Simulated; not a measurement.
# ClFH₇NSi (built from SMILES F.N.[SiH3]Cl): search for a transition state

Is there a first-order saddle for this ligand exchange through a proton shuttle, which should form Si1–N7, H6–F9, H2–H8 and break Si1–H2, H6–N7, H8–F9, and which two structures does it connect?

Method: PBE0-D4, def2-SVP first, then def2-TZVP; program: unnamed code, Gaussian basis.

190 further runs of the same task are left out: 190 set aside as unsound or not needed.

### 1 The starting structure

The guess: 11 atoms, charge 0, spin multiplicity 1.

Atoms are counted from 1 here; the program's logs count them from 0.

Bond lengths: Si1–H3 1.453 Å, Si1–H4 1.453 Å, Si1–Cl5 2.094 Å, Si1–N7 1.874 Å, H6–N7 1.068 Å, N7–H10 1.016 Å, N7–H11 1.016 Å. Angles: H3–Si1–H4 142.8°, H3–Si1–Cl5 97.0°, H3–Si1–N7 106.4°, H4–Si1–Cl5 97.0°, H4–Si1–N7 106.4°, Cl5–Si1–N7 95.1°, Si1–N7–H6 110.7°, Si1–N7–H10 111.3°, Si1–N7–H11 111.3°, H6–N7–H10 108.0°, H6–N7–H11 107.8°, H10–N7–H11 107.6°.

Geometry (Å):

```mol
ClFH7NSi
  3D, bonds by distance, orders not assigned

 11  7  0  0  0  0  0  0  0  0999 V2000
   -0.4210   -0.7469    0.7349 Si  0  0
   -0.8319   -0.8599   -1.1623 H   0  0
    0.3974   -1.9137    0.4518 H   0  0
   -1.7987   -0.2941    0.8292 H   0  0
    0.0362   -0.6026    2.7735 Cl  0  0
    0.5234    0.9135   -0.8208 H   0  0
    0.5935    0.7461    0.2314 N   0  0
   -0.5310   -0.2622   -1.9108 H   0  0
    0.1839    0.8146   -2.2930 F   0  0
    0.2735    1.5859    0.7045 H   0  0
    1.5747    0.6194    0.4617 H   0  0
  1  3  8  0
  1  4  8  0
  1  5  8  0
  1  7  8  0
  6  7  8  0
  7 10  8  0
  7 11  8  0
M  END
```

Distances that are to change: Si1–N7 1.87 Å, H6–F9 1.51 Å, H2–H8 1.00 Å, Si1–H2 1.94 Å, H6–N7 1.07 Å, H8–F9 1.35 Å.

### 2 Constrained relaxation of the guess

Contents of hold/in.yaml:

```yaml
crystal:
  periodic: [false, false, false]
  atoms:
    - {symbol: Si, position_ang: [-0.421000, -0.746900, 0.734900]}
    - {symbol: H, position_ang: [-0.831900, -0.859900, -1.162300]}
    - {symbol: H, position_ang: [0.397400, -1.913700, 0.451800]}
    - {symbol: H, position_ang: [-1.798700, -0.294100, 0.829200]}
    - {symbol: Cl, position_ang: [0.036200, -0.602600, 2.773500]}
    - {symbol: H, position_ang: [0.523400, 0.913500, -0.820800]}
    - {symbol: N, position_ang: [0.593500, 0.746100, 0.231400]}
    - {symbol: H, position_ang: [-0.531000, -0.262200, -1.910800]}
    - {symbol: F, position_ang: [0.183900, 0.814600, -2.293000]}
    - {symbol: H, position_ang: [0.273500, 1.585900, 0.704500]}
    - {symbol: H, position_ang: [1.574700, 0.619400, 0.461700]}
basis:
  gaussian: {orbitals: def2-SVP}
hamiltonian: {xc: pbe0, dispersion: d4}
relax: {f_tol: 0.04, max_steps: 150, escape_saddle: false, constraints: [{distance: [0, 6]}, {distance: [5, 8]}, {distance: [1, 7]}, {distance: [0, 1]}, {distance: [5, 6]}, {distance: [7, 8]}]}
```

Started as:

```console
$ dft run in.yaml --threads 4 --pin off --events-out ev --progress --plain --max-ram 9574MiB
```

After this run come: Force constants to start from; Saddle search in the small basis; Saddle search in triple zeta; Vibrations at the point found; Relaxing after a step of 0.30 Å one way along the mode; Relaxing after a step of 0.30 Å the other way along the mode.

Before running it: what results should come out? Wanted: imaginary mode; barrier from the start side; barrier from the end side; energy of the step; pairs that change; zero-point energy at the saddle.

The runs gave:

| quantity | value |
| --- | --- |
| imaginary mode | 871i cm⁻¹ |
| barrier from the start side | 8.0 kcal/mol |
| barrier from the end side | 27.3 kcal/mol |
| energy of the step | -19.3 kcal/mol |
| pairs that change | H2–H8 formed, H6–F9 formed, Si1–H2 broken, H6–N7 broken, H8–F9 broken |
| zero-point energy at the saddle | 1.991 eV |

In words: The point has a single imaginary mode (871i cm⁻¹), as a transition state must. Going downhill both ways gives the intended start and end. At PBE0-D4/def2-TZVP the electronic barrier is 8.0 kcal/mol, about 14 kT at 298 K, and the step runs 19.3 kcal/mol downhill. A step off the saddle overshot and began above it in energy, so the link to its end is likely but not proven.

Run times: 198 of the runs behind this (inputs of 2 to 11 atoms) took 0.05 to 90 s of wall time each (median 0.75 s), on 4 threads of Arm Neoverse V2. Of these: PBE0-D4/def2-TZVPP (9 runs, 2 to 11 atoms), 0.1 to 3.1 s each; PBE0-D4/def2-TZVP relaxation (6 runs, 2 to 7 atoms), 0.1 to 8 s each; PBE0-D4/def2-SVP (5 runs, 11 atoms), 0.7 to 43 s each; PBE0-D4/def2-TZVP vibrational analysis (9 runs, 2 to 11 atoms), 0.15 to 90 s each; PBE0-D4/def2-TZVP (2 runs, 11 atoms), 34 to 68 s each. This isn't a like-for-like benchmark. The hosts were shared, so the times are rough. The program was a development build.
